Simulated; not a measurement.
# O on a two-dimensional sheet of AlN of the honeycomb type: a line through an energy map

How does the energy of O on a two-dimensional sheet of AlN of the honeycomb type (2 atoms of substrate and one adsorbate in a 1 × 1 cell) vary with height of O3 above the plane of Al1, at position of O3 along the first surface vector, from above Al1 = 0.52 Å?

Computed with an electronic-structure code (DFT PBE+D3(BJ), scalar-relativistic, plane waves, PAW, unless a step's input says otherwise).

3 further runs of the same task are left out: 3 set aside as unsound or not needed. Runs told in other sessions of the task aren't counted.

### Step 1. The starting structure

It takes space group P1 (No. 1, triclinic). Conventional cell: a = 3.121 Å, b = 3.121 Å, c = 17.000 Å, α = 90.00°, β = 90.00°, γ = 120.00°. Around Al (site symmetry 1) lie 1 O at 1.41 Å and 3 N at 1.80 Å. Around N (site symmetry 1) lie 3 Al at 1.80 Å. Around O (site symmetry 1) lie 1 Al at 1.41 Å.

As a file:

```xyz
3
Lattice="3.1211 0.0000 0.0000 -1.5605 2.7029 0.0000 0.0000 0.0000 17.0000" Properties=species:S:1:pos:R:3 pbc="T T T"
Al    0.0000    1.8020    4.0000
N     1.5605    0.9010    4.0000
O     0.5202    1.8020    5.3100
```

This is the geometry of the first run shown, built on a cell relaxed beforehand with the same method.

### Step 2. The scan

Atoms count from 1 in the order of the input.

O is moved along a line over the surface and along the normal, above a rigid substrate.

The axes are (1) position of O3 along the first surface vector, from above Al1: 6 values from 0.00 to 2.60 Å, periodic; (2) height of O3 above the plane of Al1: 8 values from 0.59 to 3.63 Å.

Nothing else is relaxed. Points are written as (first, second).

### Step 3. The run at (0.52 Å, 1.31 Å)

The cell repeats along c, and a dipole correction in the vacuum removes the field between the copies.

Input file input.yaml:

```yaml
crystal:
  lattice:
    - [3.121085046, 0.0, 0.0]
    - [-1.560542523, 2.7029389372, 0.0]
    - [0.0, 0.0, 17.0]
  atoms:
    - { symbol: Al, position: [0.3333333333, 0.6666666667, 0.2352941176] }
    - { symbol: "N", position: [0.6666666667, 0.3333333333, 0.2352941176] }
    - { symbol: O, position: [0.5, 0.6666666667, 0.3123529412], spin: 2.0 }
basis:
  ecutwfc: 420
kpoints:
  mp_grid: { grid: [9, 9, 1] }
hamiltonian:
  xc: pbe
  pseudopotentials: { kind: paw, paw: { folder: soft_1 } }
  dispersion: d3bj
scf:
  occupations: { method: gaussian, width: 0.05 }
output:
  forces: true
  eigenvalues: true
  populations: true
magnetization:
  spin_polarized: true
efield:
  axis: 3
  dipole_correction: true
  ramp_width: 0.04
```

Run with:

```bash
> dft run input.yaml --threads 1 --pin off --max-ram 3072MiB --backend cpu --events-out ev --progress --plain --runs-dir out
```

The log of the run, cut to the lines that bear on the results:

```text
Warning: RAYON_NUM_THREADS=1 ignored (pool sized by the plan → 1); use --threads N
[...]
Pseudopotentials: kind: paw
Pseudopotential: Al, paw, valence charge 3, recommended cutoff 420 eV (normal), <dir>
Pseudopotential: N, paw, valence charge 5, recommended cutoff 420 eV (normal), <dir>
Pseudopotential: O, paw, valence charge 6, recommended cutoff 420 eV (normal), <dir>
Functional definition: PBE
[...]
Crystal: 3 atoms, lattice volume = 143.414 Å³
Basis set: ecut = 420 eV, 2817 PW (Γ), exchange–correlation on 48×48×240 points (8 copies of the dense FFT grid, shifted against one another)
Bands: 12, of which v1, the nominal top of the filled ones, is band 7 counted from 1 (6 counted from 0)
Symmetry: 1 space group operations
k-points: 41 of 81 (time reversal used)
[...]
Starting moments: Σ|m| = 2 μB on 1 of 3 sites
[...]
SCF iter   1: F=—  HF=-1486.594777 eV  |F-HF|=—  |Δ(HF+E_count)|=         —  Δρ=7.51e-2 (↑3.71e-2 ↓7.51e-2)  dr2=1.10e1  dr2_m=2.09e0  M=0.199 μB ∫|m|=0.679 μB  β_m=0.30  ethr=3.10e-3  p=-0.000 e·Å  D=-4.58e-7 V/Å  ΔV_dip=0.00 eV  dr2_dipole=6.41e-1  V_vac-E_F(+/−)=11.05/11.05 eV  [...]
spin=Collinear: LDOS preconditioning applied to the charge; magnetization (m = ρ↑ − ρ↓) channel mixes plain (no charge-response kernel on spin).
[...]
spin-set hold released at iteration 8 (site moments contracting): the magnetisation degrees of freedom join the quasi-Newton model from the next iteration; the mixer history was flushed
[...]
density mixer auto → msr1: a metal under ldos (density of states about μ 1.02 of a free-electron gas's, 10 screened modes)
[...]
WARN: the starting moments were not kept: the SCF closed with an absolute magnetisation of 3.9e-6 μB, where they sum to 2 μB in size (1 site). That is at most 0.1 of that sum. Measured as dr2_m measures the in/out step, that magnetisation stands 1.1e-11 eV from none, at or under the [...]
SCF converged after 22 iterations
Magnetization: -0.0000 μB (7.0000 up, 7.0000 down)
Absolute magnetization: 0.0000 μB (∫|ρ↑−ρ↓|, with the PAW one-centre terms)
Spin contamination: 0.0000 ħ² per cell (⟨S²⟩ above its minimum at these occupations)
Per-site moments (μB) at R_I (Å): [(-5.8586233844873985e-9, 0.5814184369441258), (1.1804832881540341e-6, 0.7433082076556692), (-1.0572080886353742e-6, 0.5814184369441258)]
Free energy (F): -1484.071392 eV
[...]
E sigma→0 (E₀):  -1484.071392 eV
Fermi energy:    -3.674735 eV
Dipole field:    D = -0.325991 V/Å  (p = -0.258366 e·Å, saw-weighted, corrected)
Work function:   Φ+ = 8.9404 eV   Φ− = 3.3985 eV
Levels:          The Fermi level and band energies are counted from a zero that moves with the ramp; work functions are not
[...]
--- Forces (eV/Å), atoms counted from 1 ---
  atom   1  Al    -7.24865578     0.38292789   -14.72916269
  atom   2  N     -2.18186493     2.11845359    -2.45952543
  atom   3  O      9.43052472    -2.50138464    17.18868200
[...]
--- Band table (eV; the first three rows and the last of 82) ---
  k-point 0 ↑: bands = ["-22.5684", "-17.7041", "-8.1010", "-6.6023", "-6.3415", "-5.5369", "-4.7277", "-3.2453", "-1.1730", "0.4559", "2.1660", "4.2192"]
[...]
--- Löwdin populations: 3 sites ---
  site symbol       q [e]    m [muB]
     0     Al      1.7127    -0.0000
     1      N      5.6858     0.0000
     2      O      6.4712    -0.0000
  spilling = 0.009307 (of n_electrons = 14.000000)
```

It took 45 s on 1 thread of Arm Neoverse V1, shared host; peak memory 0.48 GiB.

Read from this run: gap on the mesh 0.47 eV (a mesh can miss band crossings, so it may be none); dipole along +c -0.258 e·Å per cell.

### Step 4. Grid point (0.52 Å, 1.67 Å)

Changes to input.yaml since step 3:

```diff
@@ -8,3 +8,3 @@
     - { symbol: "N", position: [0.6666666667, 0.3333333333, 0.2352941176] }
-    - { symbol: O, position: [0.5, 0.6666666667, 0.3123529412], spin: 2.0 }
+    - { symbol: O, position: [0.5, 0.6666666667, 0.3335294118], spin: 2.0 }
 basis:
```

Run with:

```bash
> dft run input.yaml --threads 1 --pin off --max-ram 3072MiB --backend cpu --events-out ev --progress --plain --runs-dir out
```

The log of the run, cut to the lines that bear on the results:

```text
[...]
SCF converged after 22 iterations
Magnetization: 1.9659 μB (7.9829 up, 6.0171 down)
Absolute magnetization: 2.0019 μB (∫|ρ↑−ρ↓|, with the PAW one-centre terms)
Spin contamination: 0.0071 ħ² per cell (⟨S²⟩ above its minimum at these occupations)
Per-site moments (μB) at R_I (Å): [(0.002487969221449962, 0.7215199401813019), (0.3769836338247666, 0.7433082076556692), (1.1140994422748491, 0.7215199401813019)]
Free energy (F): -1486.461380 eV
[...]
E sigma→0 (E₀):  -1486.460622 eV
Entropy (-TS):   -0.001516 eV (-0.505 meV/atom)
Fermi energy:    -3.916505 eV
Dipole field:    D = -0.234897 V/Å  (p = -0.186168 e·Å, saw-weighted, corrected)
Work function:   Φ+ = 8.4508 eV   Φ− = 4.4576 eV
Levels:          The Fermi level and band energies are counted from a zero that moves with the ramp; work functions are not
[...]
--- Forces (eV/Å), atoms counted from 1 ---
  atom   1  Al    -0.74235108    -0.06511012     0.45928957
  atom   2  N      0.53705597    -0.15434722    -2.71001694
  atom   3  O      0.20530656     0.21946240     2.25075112
[...]
--- Band table (eV; the first three rows and the last of 82) ---
  k-point 0 ↑: bands = ["-22.4676", "-18.2309", "-7.9573", "-6.7624", "-6.0712", "-5.7803", "-5.5367", "-4.6635", "-0.6661", "1.0836", "2.6548", "4.1183"]
[...]
--- Löwdin populations: 3 sites ---
  site symbol       q [e]    m [muB]
     0     Al      1.7990     0.0049
     1      N      5.8696     0.5394
     2      O      6.2238     1.4176
  spilling = 0.007684 (of n_electrons = 14.000000)
```

It took 37 s on 1 thread of Arm Neoverse V1, shared host; peak memory 0.47 GiB.

This gives work function 8.45 eV (top face), 4.46 eV (bottom face); gap on the mesh 0.02 eV, too small against the smearing to count; dipole along +c -0.186 e·Å per cell.

### Step 5. Grid point (0.52 Å, 2.03 Å)

Changes to input.yaml since step 4:

```diff
@@ -8,3 +8,3 @@
     - { symbol: "N", position: [0.6666666667, 0.3333333333, 0.2352941176] }
-    - { symbol: O, position: [0.5, 0.6666666667, 0.3335294118], spin: 2.0 }
+    - { symbol: O, position: [0.5, 0.6666666667, 0.3547058824], spin: 2.0 }
 basis:
```

Run with:

```bash
> dft run input.yaml --threads 1 --pin off --max-ram 3072MiB --backend cpu --events-out ev --progress --plain --runs-dir out
```

The log of the run, cut to the lines that bear on the results:

```text
Warning: RAYON_NUM_THREADS=1 ignored (pool sized by the plan → 1); use --threads N
[...]
[... 5 set-up lines as earlier in the session ...]
[...]
Crystal: 3 atoms, lattice volume = 143.414 Å³
Basis set: ecut = 420 eV, 2817 PW (Γ), exchange–correlation on 48×48×240 points (8 copies of the dense FFT grid, shifted against one another)
Bands: 12, of which v1, the nominal top of the filled ones, is band 7 counted from 1 (6 counted from 0)
[... 1 set-up line as earlier in the session ...]
k-points: 41 of 81 (time reversal used)
[...]
Starting moments: Σ|m| = 2 μB on 1 of 3 sites
[...]
Free energy (F): -1486.536226 eV
[...]
E sigma→0 (E₀):  -1486.536222 eV
Entropy (-TS):   -0.000008 eV (-0.003 meV/atom)
Fermi energy:    -3.968345 eV
Dipole field:    D = -0.221402 V/Å  (p = -0.175473 e·Å, saw-weighted, corrected)
Work function:   Φ+ = 8.4046 eV   Φ− = 4.6407 eV
Levels:          The Fermi level and band energies are counted from a zero that moves with the ramp; work functions are not
[...]
--- Forces (eV/Å), atoms counted from 1 ---
  atom   1  Al     0.19183954    -0.00580838     2.68103166
  atom   2  N      0.14416593     0.00888997    -1.78983765
  atom   3  O     -0.33601068    -0.00307604    -0.89136153
[...]
--- Band table (eV; the first three rows and the last of 82) ---
  k-point 0 ↑: bands = ["-21.8880", "-18.2945", "-7.7921", "-6.3412", "-5.9719", "-5.4458", "-5.3041", "-5.1073", "-0.6152", "1.1733", "2.6865", "3.9624"]
[...]
--- Löwdin populations: 3 sites ---
  site symbol       q [e]    m [muB]
     0     Al      1.8272    -0.0265
     1      N      5.9365     0.4119
     2      O      6.1415     1.6161
  spilling = 0.006771 (of n_electrons = 14.000000)
```

It took 32 s on 1 thread of Arm Neoverse V1, shared host; peak memory 0.47 GiB.

Read from this run: gap on the mesh 0.22 eV (a mesh can miss band crossings, so it may be none); dipole along +c -0.175 e·Å per cell.

### Step 6. Point (0.52 Å, 2.43 Å)

Changes to input.yaml since step 5:

```diff
@@ -8,3 +8,3 @@
     - { symbol: "N", position: [0.6666666667, 0.3333333333, 0.2352941176] }
-    - { symbol: O, position: [0.5, 0.6666666667, 0.3547058824], spin: 2.0 }
+    - { symbol: O, position: [0.5, 0.6666666667, 0.3782352941], spin: 2.0 }
 basis:
```

Run with:

```bash
> dft run input.yaml --threads 1 --pin off --max-ram 3072MiB --backend cpu --events-out ev --progress --plain --runs-dir out
```

The log of the run, cut to the lines that bear on the results:

```text
Warning: RAYON_NUM_THREADS=1 ignored (pool sized by the plan → 1); use --threads N
[...]
[... 5 set-up lines as earlier in the session ...]
[...]
Crystal: 3 atoms, lattice volume = 143.414 Å³
Basis set: ecut = 420 eV, 2817 PW (Γ), exchange–correlation on 48×48×240 points (8 copies of the dense FFT grid, shifted against one another)
Bands: 12, of which v1, the nominal top of the filled ones, is band 7 counted from 1 (6 counted from 0)
[... 1 set-up line as earlier in the session ...]
k-points: 41 of 81 (time reversal used)
[...]
Starting moments: Σ|m| = 2 μB on 1 of 3 sites
[...]
Free energy (F): -1486.120251 eV
[...]
E sigma→0 (E₀):  -1486.120246 eV
Entropy (-TS):   -0.000010 eV (-0.003 meV/atom)
Fermi energy:    -3.889259 eV
Dipole field:    D = -0.206011 V/Å  (p = -0.163275 e·Å, saw-weighted, corrected)
Work function:   Φ+ = 8.2136 eV   Φ− = 4.7115 eV
Levels:          The Fermi level and band energies are counted from a zero that moves with the ramp; work functions are not
[...]
--- Forces (eV/Å), atoms counted from 1 ---
  atom   1  Al     0.16184875     0.00093398     2.03778712
  atom   2  N     -0.02169657     0.05246232    -1.04346053
  atom   3  O     -0.14012541    -0.05340117    -0.99414732
[...]
--- Band table (eV; the first three rows and the last of 82) ---
  k-point 0 ↑: bands = ["-21.7109", "-18.2358", "-7.4933", "-6.2978", "-6.0766", "-5.3167", "-5.2335", "-5.2100", "-0.6767", "1.2008", "2.6775", "3.7981"]
[...]
--- Löwdin populations: 3 sites ---
  site symbol       q [e]    m [muB]
     0     Al      1.8272    -0.0345
     1      N      5.9876     0.2771
     2      O      6.0977     1.7605
  spilling = 0.006245 (of n_electrons = 14.000000)
```

Run time: 30 s. Hardware: 1 thread of Arm Neoverse V1, shared host; peak memory 0.47 GiB.

Read from this run: gap on the mesh 0.21 eV (a mesh can miss band crossings, so it may be none); dipole along +c -0.163 e·Å per cell.

### Step 7. Grid point (0.52 Å, 2.93 Å)

Changes to input.yaml since step 6:

```diff
@@ -8,3 +8,3 @@
     - { symbol: "N", position: [0.6666666667, 0.3333333333, 0.2352941176] }
-    - { symbol: O, position: [0.5, 0.6666666667, 0.3782352941], spin: 2.0 }
+    - { symbol: O, position: [0.5, 0.6666666667, 0.4076470588], spin: 2.0 }
 basis:
```

Run with:

```bash
> dft run input.yaml --threads 1 --pin off --max-ram 3072MiB --backend cpu --events-out ev --progress --plain --runs-dir out
```

The log of the run, cut to the lines that bear on the results:

```text
[...]
SCF converged after 24 iterations
Magnetization: 2.0000 μB (8.0000 up, 6.0000 down)
Absolute magnetization: 2.0359 μB (∫|ρ↑−ρ↓|, with the PAW one-centre terms)
Spin contamination: 0.0081 ħ² per cell (⟨S²⟩ above its minimum at these occupations)
Per-site moments (μB) at R_I (Å): [(-0.0008248075057914608, 0.7433082076556692), (0.09568037103947587, 0.7433082076556692), (1.8297339006438074, 1.2275246020680912)]
Free energy (F): -1485.752095 eV
[...]
E sigma→0 (E₀):  -1485.751956 eV
Entropy (-TS):   -0.000278 eV (-0.093 meV/atom)
Fermi energy:    -3.918729 eV
Dipole field:    D = -0.171403 V/Å  (p = -0.135846 e·Å, saw-weighted, corrected)
Work function:   Φ+ = 7.9373 eV   Φ− = 5.0235 eV
Levels:          The Fermi level and band energies are counted from a zero that moves with the ramp; work functions are not
[...]
--- Forces (eV/Å), atoms counted from 1 ---
  atom   1  Al     0.03833134     0.00410716     0.98084867
  atom   2  N     -0.04991926     0.05771545    -0.50638532
  atom   3  O      0.01159689    -0.06179758    -0.47435303
[...]
--- Band table (eV; the first three rows and the last of 82) ---
  k-point 0 ↑: bands = ["-21.8147", "-17.9488", "-7.3080", "-6.3973", "-6.2016", "-5.4090", "-4.9581", "-4.9560", "-0.6812", "1.3269", "2.7320", "3.5692"]
[...]
--- Löwdin populations: 3 sites ---
  site symbol       q [e]    m [muB]
     0     Al      1.8198    -0.0248
     1      N      6.0337     0.1500
     2      O      6.0625     1.8770
  spilling = 0.006001 (of n_electrons = 14.000000)
```

Run time: 37 s. Hardware: 1 thread of Arm Neoverse V1, shared host; peak memory 0.47 GiB.

From the log: work function 7.94 eV (top face), 5.02 eV (bottom face); gap on the mesh 0.10 eV, too small against the smearing to count; dipole along +c -0.136 e·Å per cell.

### Step 8. Point (0.52 Å, 3.63 Å)

Changes to input.yaml since step 7:

```diff
@@ -8,3 +8,3 @@
     - { symbol: "N", position: [0.6666666667, 0.3333333333, 0.2352941176] }
-    - { symbol: O, position: [0.5, 0.6666666667, 0.4076470588], spin: 2.0 }
+    - { symbol: O, position: [0.5, 0.6666666667, 0.4488235294], spin: 2.0 }
 basis:
```

Run with:

```bash
> dft run input.yaml --threads 1 --pin off --max-ram 3072MiB --backend cpu --events-out ev --progress --plain --runs-dir out
```

The log of the run, cut to the lines that bear on the results:

```text
Warning: RAYON_NUM_THREADS=1 ignored (pool sized by the plan → 1); use --threads N
[...]
[... 5 set-up lines as earlier in the session ...]
[...]
Crystal: 3 atoms, lattice volume = 143.414 Å³
Basis set: ecut = 420 eV, 2817 PW (Γ), exchange–correlation on 48×48×240 points (8 copies of the dense FFT grid, shifted against one another)
Bands: 12, of which v1, the nominal top of the filled ones, is band 7 counted from 1 (6 counted from 0)
[... 1 set-up line as earlier in the session ...]
k-points: 41 of 81 (time reversal used)
[...]
Starting moments: Σ|m| = 2 μB on 1 of 3 sites
[...]
Free energy (F): -1485.570194 eV
[...]
E sigma→0 (E₀):  -1485.569439 eV
Entropy (-TS):   -0.001510 eV (-0.503 meV/atom)
Fermi energy:    -3.909451 eV
Dipole field:    D = -0.131381 V/Å  (p = -0.104127 e·Å, saw-weighted, corrected)
Work function:   Φ+ = 7.5455 eV   Φ− = 5.3120 eV
Levels:          The Fermi level and band energies are counted from a zero that moves with the ramp; work functions are not
[...]
--- Forces (eV/Å), atoms counted from 1 ---
  atom   1  Al    -0.00003782    -0.00052649     0.34898700
  atom   2  N     -0.00993582     0.00932148    -0.22449045
  atom   3  O      0.00997552    -0.00879931    -0.12448136
[...]
--- Band table (eV; the first three rows and the last of 82) ---
  k-point 0 ↑: bands = ["-21.9694", "-17.6286", "-7.4545", "-6.1870", "-6.1005", "-5.7482", "-4.6481", "-4.6474", "-0.6627", "1.4655", "2.6615", "3.4339"]
[...]
--- Löwdin populations: 3 sites ---
  site symbol       q [e]    m [muB]
     0     Al      1.8173    -0.0122
     1      N      6.0621     0.0653
     2      O      6.0369     1.9452
  spilling = 0.005979 (of n_electrons = 14.000000)
```

It took 51 s on 1 thread of Arm Neoverse V1, shared host; peak memory 0.47 GiB.

From the log: work function 7.55 eV (top face), 5.31 eV (bottom face); dipole along +c -0.104 e·Å per cell.

(Part 1 of 2 ends here.)
